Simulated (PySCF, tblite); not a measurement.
# C₅H₉GeN₃: geometry, infrared bands and NMR shifts

Wanted: the infrared bands and NMR shifts of C₅H₉GeN₃ (`[GeH3][n]1nncc1C1CC1`), by calculation.

Computed with tblite 0.8.0 and PySCF 2.14.0, with density-fitted response routines of our own, on a single molecule in the gas phase. Atoms count from 0, in the outputs and in this text.

## Step 1: The molecule as given

18 atoms, charge 0, multiplicity 1; geometry from: force field or distance geometry start.

Bonds of the start (Å): Ge0–N1 1.88, N1–N2 1.32, N2–N3 1.33, N3–C4 1.34, C4–C5 1.38, C5–C6 1.48, C6–C7 1.50, C7–C8 1.53, C5–N1 1.37, C8–C6 1.50, Ge0–H9 1.56, Ge0–H10 1.56, Ge0–H11 1.56, C4–H12 1.10, C6–H13 1.11, C7–H14 1.09, C7–H15 1.14, C8–H16 1.10, C8–H17 1.09.

## Step 2: Relaxing the molecule with GFN2-xTB

What the job is given:

```
{"job": {"kind": "relax", "xc": "GFN2-xTB", "basis": "xTB"}, "charge": 0, "multiplicity": 1}
Ge     2.536800    -1.024100    -0.487500
N      1.532500     0.508700    -0.069300
N      2.018400     1.716600     0.148400
N      1.045800     2.589100     0.421100
C     -0.107600     1.905700     0.419500
C      0.180300     0.592600     0.102100
C     -0.758300    -0.549200    -0.038100
C     -1.961900    -0.627900     0.858600
C     -2.098900    -0.139900    -0.581800
H      2.471900    -1.976100     0.750800
H      3.977300    -0.501800    -0.761400
H      1.977700    -1.748100    -1.751200
H     -1.120000     2.299300     0.612700
H     -0.323700    -1.540200    -0.290700
H     -2.144900     0.066900     1.684300
H     -2.378100    -1.664800     1.069500
H     -2.512500    -0.809900    -1.353800
H     -2.343500     0.909300    -0.744800
```

On the command line:

```console
OMP_NUM_THREADS=1 python probes_run.py task.json out
```

One launch serves the whole session: the jobs run in the order shown.

Output:

```text
step      E/eV     max force
  0    -705.64884    2.448
  1    -705.88522    0.911
  2    -705.97490    0.816
  3    -706.03610    0.705
  4    -706.06918    0.422
  5    -706.09795    0.450
  6    -706.11736    0.426
  7    -706.13242    0.273
  8    -706.14433    0.244
  9    -706.15655    0.269
 10    -706.16717    0.205
 11    -706.17403    0.167
 12    -706.17853    0.138
 13    -706.18292    0.170
 14    -706.18720    0.175
 15    -706.19072    0.110
 16    -706.19383    0.126
 17    -706.19712    0.138
 18    -706.20044    0.171
 19    -706.20315    0.125
 20    -706.20512    0.102
 21    -706.20686    0.093
 22    -706.20870    0.107
 23    -706.21033    0.107
 24    -706.21156    0.082
 25    -706.21263    0.095
 26    -706.21366    0.088
 27    -706.21441    0.062
 28    -706.21479    0.042
 29    -706.21499    0.036
 30    -706.21520    0.037
 31    -706.21544    0.046
 32    -706.21563    0.034
 33    -706.21575    0.024
 34    -706.21583    0.022
 35    -706.21592    0.027
 36    -706.21603    0.034
 37    -706.21615    0.032
 38    -706.21627    0.024
 39    -706.21637    0.021
 40    -706.21646    0.021
 41    -706.21654    0.024
 42    -706.21664    0.027
 43    -706.21676    0.027
 44    -706.21688    0.025
 45    -706.21698    0.024
 46    -706.21707    0.023
 47    -706.21717    0.025
 48    -706.21731    0.029
 49    -706.21744    0.023
 50    -706.21753    0.023
 51    -706.21759    0.017
 52    -706.21766    0.025
 53    -706.21774    0.024
 54    -706.21781    0.020
 55    -706.21787    0.017
 56    -706.21791    0.014
 57    -706.21794    0.014
 58    -706.21796    0.011
 59    -706.21798    0.011
 60    -706.21800    0.014
 61    -706.21804    0.021
 62    -706.21809    0.022
 63    -706.21814    0.017
 64    -706.21818    0.017
 65    -706.21823    0.019
 66    -706.21829    0.028
 67    -706.21837    0.034
 68    -706.21846    0.028
 69    -706.21854    0.020
 70    -706.21860    0.020
 71    -706.21867    0.021
 72    -706.21873    0.022
 73    -706.21877    0.014
 74    -706.21879    0.011
 75    -706.21882    0.012
 76    -706.21884    0.019
 77    -706.21889    0.026
 78    -706.21893    0.026
 79    -706.21898    0.017
 80    -706.21900    0.013
 81    -706.21902    0.012
 82    -706.21905    0.016
 83    -706.21909    0.016
 84    -706.21914    0.021
 85    -706.21919    0.019
 86    -706.21924    0.015
 87    -706.21927    0.016
 88    -706.21930    0.017
 89    -706.21935    0.024
 90    -706.21942    0.026
 91    -706.21949    0.019
 92    -706.21953    0.013
 93    -706.21955    0.009
```

Along the way: (not every step is listed)

```tsv
step	energy from step 0 (eV)	largest force (eV/Å)
0	0.0000	2.4477
1	-0.2364	0.9112
2	-0.3261	0.8160
3	-0.3873	0.7048
4	-0.4203	0.4219
5	-0.4491	0.4504
6	-0.4685	0.4256
7	-0.4836	0.2727
8	-0.4955	0.2440
16	-0.5450	0.1261
24	-0.5627	0.0817
32	-0.5668	0.0336
40	-0.5676	0.0211
48	-0.5685	0.0292
56	-0.5691	0.0140
64	-0.5693	0.0166
72	-0.5699	0.0219
80	-0.5702	0.0128
88	-0.5705	0.0174
89	-0.5705	0.0244
90	-0.5706	0.0262
91	-0.5707	0.0190
92	-0.5707	0.0125
93	-0.5707	0.0089
```

Distances of close pairs at the start and the end, largest changes first:

```tsv
bond	before (Å)	after (Å)	change (Å)
Ge0–H10	1.557	1.479	-0.078
Ge0–H9	1.563	1.497	-0.066
Ge0–H11	1.560	1.497	-0.063
N2–N3	1.335	1.274	-0.061
C7–H15	1.137	1.079	-0.058
Ge0–N1	1.880	1.839	-0.041
C7–C8	1.527	1.492	-0.034
C4–H12	1.103	1.071	-0.033
```

The next job starts from the end point, and lists it.

## Step 3: Vibrational analysis with GFN2-xTB

What the job is given:

```
{"job": {"kind": "ir", "xc": "GFN2-xTB", "basis": "xTB"}, "charge": 0, "multiplicity": 1}
Ge     2.582885    -0.979655    -0.503742
N      1.456639     0.407529    -0.070715
N      2.070997     1.588853     0.130908
N      1.200289     2.469942     0.429408
C     -0.019222     1.903038     0.435987
C      0.122989     0.567058     0.114941
C     -0.824576    -0.536270    -0.033303
C     -2.039954    -0.603532     0.853610
C     -2.197621    -0.272760    -0.593196
H      2.414992    -2.038242     0.541852
H      3.913130    -0.333528    -0.503083
H      2.152418    -1.505254    -1.837854
H     -0.898710     2.470100     0.661933
H     -0.346684    -1.475625    -0.302588
H     -2.172950     0.187174     1.576020
H     -2.359618    -1.573595     1.202394
H     -2.625240    -1.013049    -1.251935
H     -2.438523     0.744134    -0.862294
```

Output:

```text
mode    cm-1     km/mol
  1      46.6      0.05
  2      91.6      0.98
  3      95.1      0.08
  4     128.9      2.69
  5     166.0      1.07
  6     193.1      4.19
  7     307.0     27.27
  8     397.4      3.68
  9     426.1      9.85
 10     560.1     91.76
 11     580.0     90.70
 12     648.6      4.24
 13     667.3      6.29
 14     690.7      3.75
 15     733.8    282.58
 16     800.5     99.35
 17     803.1      0.27
 18     817.0      6.67
 19     828.6    149.72
 20     859.9      2.61
 21     949.3     11.73
 22     955.6      1.48
 23     984.9      3.56
 24    1036.7     11.34
 25    1071.2      1.11
 26    1072.6      6.97
 27    1080.7     48.01
 28    1081.5      0.75
 29    1111.4     49.49
 30    1127.2     44.86
 31    1152.3      0.02
 32    1238.7      7.03
 33    1268.9     21.12
 34    1345.6     32.66
 35    1362.7     46.61
 36    1420.6     30.17
 37    1432.3      0.24
 38    1481.2      0.11
 39    1545.1     20.82
 40    1990.4    116.10
 41    2051.4    429.89
 42    2177.4    247.80
 43    2985.4     42.86
 44    3091.9     14.14
 45    3092.3     21.08
 46    3098.8      6.32
 47    3115.5     40.49
 48    3180.4     22.54
```

Which atoms move in the most intense modes:

```tsv
cm⁻¹	km/mol	atoms
560	91.8	H9 40 %, H11 38 %
580	90.7	H10 48 %, H11 19 %, H9 17 %
734	282.6	H10 40 %, H11 29 %, H9 29 %
800	99.3	H10 55 %, H11 22 %, H9 21 %
829	149.7	H9 49 %, H11 47 %
1990	116.1	H9 48 %, H11 46 %
2051	429.9	H11 50 %, H9 48 %
2177	247.8	H10 94 %
```

## Step 4: NMR shieldings: PBE0/pcSseg-1

The job, as its differences from that of step 3:

```diff
@@ -1,2 +1,2 @@
-{"job": {"kind": "ir", "xc": "GFN2-xTB", "basis": "xTB"}, "charge": 0, "multiplicity": 1}
+{"job": {"kind": "nmr", "xc": "PBE0", "basis": "pcSseg-1"}, "charge": 0, "multiplicity": 1}
 Ge     2.582885    -0.979655    -0.503742
```

Level: GIAO PBE0/pcSseg-1 NMR shielding, non-relativistic, gas phase.

Output:

```text
coarse grid: 70928 points
cycle   1  E = -2436.1175961042  dE =  1.082e+00  |g| = 9.252e-01  |ddm| = 4.220e+00
cycle   2  E = -2436.0682252126  dE =  4.937e-02  |g| = 1.004e+00  |ddm| = 1.225e+00
cycle   3  E = -2436.1800127227  dE = -1.118e-01  |g| = 2.715e-01  |ddm| = 8.735e-01
cycle   4  E = -2436.1946400159  dE = -1.463e-02  |g| = 9.411e-02  |ddm| = 2.873e-01
cycle   5  E = -2436.1962013821  dE = -1.561e-03  |g| = 6.101e-03  |ddm| = 7.211e-02
cycle   6  E = -2436.1962078413  dE = -6.459e-06  |g| = 2.609e-03  |ddm| = 8.176e-03
final grid: 150408 points
cycle   7  E = -2436.1962000422  dE =  1.224e-06  |g| = 3.594e-03  |ddm| = 6.633e-03
cycle   8  E = -2436.1961962143  dE =  3.828e-06  |g| = 5.517e-03  |ddm| = 7.597e-03
cycle   9  E = -2436.1962027205  dE = -6.506e-06  |g| = 8.094e-04  |ddm| = 4.836e-03
cycle  10  E = -2436.1962028674  dE = -1.468e-07  |g| = 5.089e-05  |ddm| = 6.891e-04
cycle  11  E = -2436.1962028679  dE = -4.893e-10  |g| = 1.567e-05  |ddm| = 4.841e-05
converged SCF energy = -2436.1962028679

GIAO shielding tensors (ppm)
atom      isotropic    diamagn.    paramagn.     s11        s22        s33       span
  0 Ge    1487.691    2757.184   -1269.494   1397.880   1450.628   1614.564    216.684
  1 N        8.833     333.142    -324.309   -148.253     59.581    115.171    263.424
  2 N     -144.553     314.760    -459.313   -384.543   -136.241     87.124    471.668
  3 N     -131.163     328.997    -460.160   -380.143   -197.046    183.700    563.843
  4 C       58.485     253.680    -195.195    -17.378     63.506    129.328    146.706
  5 C       33.259     250.943    -217.684    -30.947      3.023    127.702    158.649
  6 C      176.102     247.168     -71.066    144.609    163.173    220.523     75.914
  7 C      172.057     253.401     -81.344    135.982    173.779    206.411     70.429
  8 C      172.016     253.446     -81.430    135.870    173.734    206.443     70.572
  9 H       26.602      29.447      -2.845     19.508     22.936     37.363     17.854
 10 H       26.181      28.722      -2.541     18.450     22.020     38.074     19.624
 11 H       26.597      29.448      -2.851     19.502     22.941     37.348     17.846
 12 H       24.521      32.956      -8.435     21.308     22.634     29.620      8.312
 13 H       29.798      33.316      -3.519     20.018     30.919     38.456     18.437
 14 H       30.951      32.003      -1.052     25.042     28.889     38.923     13.881
 15 H       30.476      30.543      -0.066     24.568     26.516     40.345     15.777
 16 H       30.483      30.559      -0.077     24.568     26.529     40.351     15.784
 17 H       30.959      32.018      -1.058     25.051     28.903     38.924     13.873
```

It took 46 s on 1 thread of Arm Neoverse V1, shared host; peak memory 0.94 GiB.

The references, computed at this level on geometries of the same kind, shield at (ppm): 1H TMS 31.72, 13C TMS 186.9, 15N NH3 267.7, 73Ge GeMe4 1331. Their shielding less the atom's gives the shift. The references are single molecules in the gas phase, so shifts against H2O, NH3, PH3, H3PO4 or CFCl3 are not on the usual liquid scales and can be off by tens of ppm. Atoms listed in one row are averaged.

```tsv
atoms	environment	σ (ppm)	δ (ppm)
C5	substituted aromatic carbon next to a ring nitrogen	33.3	153.7
C4	aromatic CH next to a ring nitrogen	58.5	128.4
C7, C8	three-membered-ring carbon	172.0	14.9
C6	three-membered-ring carbon	176.1	10.8
H12	hydrogen on an aromatic CH next to a ring nitrogen	24.52	7.20
H9, H10, H11	hydrogen on a germanium bonded to N	26.46	5.26
H13	hydrogen on a three-membered-ring carbon	29.80	1.92
H15, H16	hydrogen on a three-membered-ring carbon	30.48	1.24
H14, H17	hydrogen on a three-membered-ring carbon	30.96	0.76
Ge0	germanium bonded to N, 3 H	1488	-157
N2	pyridine-type nitrogen of an azole	-144.6	412.3
N3	pyridine-type nitrogen of an azole	-131.2	398.9
N1	pyrrole-type ring nitrogen	8.8	258.9
```

Charges from the same density, by scheme (e):

```tsv
atoms	Mulliken	IAO	Hirshfeld	ESP fit
Ge0	0.49	0.64	0.39	0.45
N1	-0.74	-0.22	-0.07	0.20
N2	-0.04	-0.13	-0.09	-0.25
N3	-0.24	-0.18	-0.15	-0.36
C4	-0.03	-0.15	-0.06	0.15
C5	0.36	0.05	0.03	-0.02
C6	-0.27	-0.14	-0.04	-0.32
C7, C8	-0.16	-0.28	-0.08	-0.25
```

Mayer bond orders: Ge0–N1 0.63, N1–N2 1.14, N2–N3 1.51, N3–C4 1.35, C4–C5 1.45, C5–C6 1.06, C6–C7 0.94, C7–C8 0.97, C5–N1 1.03, C8–C6 0.94.

Ring of atoms N1, N2, N3, C4, C5: NICS(0) -12.0, NICS(1) -12.9, NICS(1)zz -31.6 ppm (means of both faces).

Ring of atoms C6, C7, C8: NICS(0) -42.1, NICS(1) -7.3, NICS(1)zz -22.6 ppm (means of both faces).

In rings of three or four atoms NICS is ruled by the nearby σ bonds, so it says little on aromaticity.

## Step 5: What came out

| quantity | value |
| --- | --- |
| strongest single infrared mode (GFN2-xTB) | 2051 cm⁻¹, 430 km/mol |
| zero-point energy (GFN2-xTB) | 82.0 kcal/mol |
| 13C shifts against TMS (PBE0/pcSseg-1, means over atoms taken as alike) | 153.7, 128.4, 14.9, 10.8 ppm |
| 1H shifts against TMS (PBE0/pcSseg-1, means over atoms taken as alike) | 7.20, 5.26, 1.92, 1.24, 0.76 ppm |
| 73Ge shifts against GeMe4 (PBE0/pcSseg-1) | -157 ppm |
| 15N shifts against NH3 (PBE0/pcSseg-1) | 412.3, 398.9, 258.9 ppm |

In words: Over 93 steps the energy fell by 0.571 eV; of the close pairs, Ge0–H10 changed most, 1.557 to 1.479 Å. No mode is imaginary among the 48: a minimum at this level. The strongest single mode, at 2051 cm⁻¹, moves mainly H11 and H9. Unscaled tight-binding wavenumbers are off by several per cent, some by more. Its intensities can rank the bands wrongly. The most deshielded hydrogen is H12 (hydrogen on an aromatic CH next to a ring nitrogen), at 7.20 ppm: aromatic region. At PBE0/pcSseg-1: The widest tensor belongs to N3: span 564 ppm, with a paramagnetic part of -460 ppm. NICS(1)zz of -32 ppm above the planar ring from N1 marks a diatropic (aromatic) ring current. Spin-orbit coupling is left out, which matters for shieldings and couplings at and beside the heavy atoms.
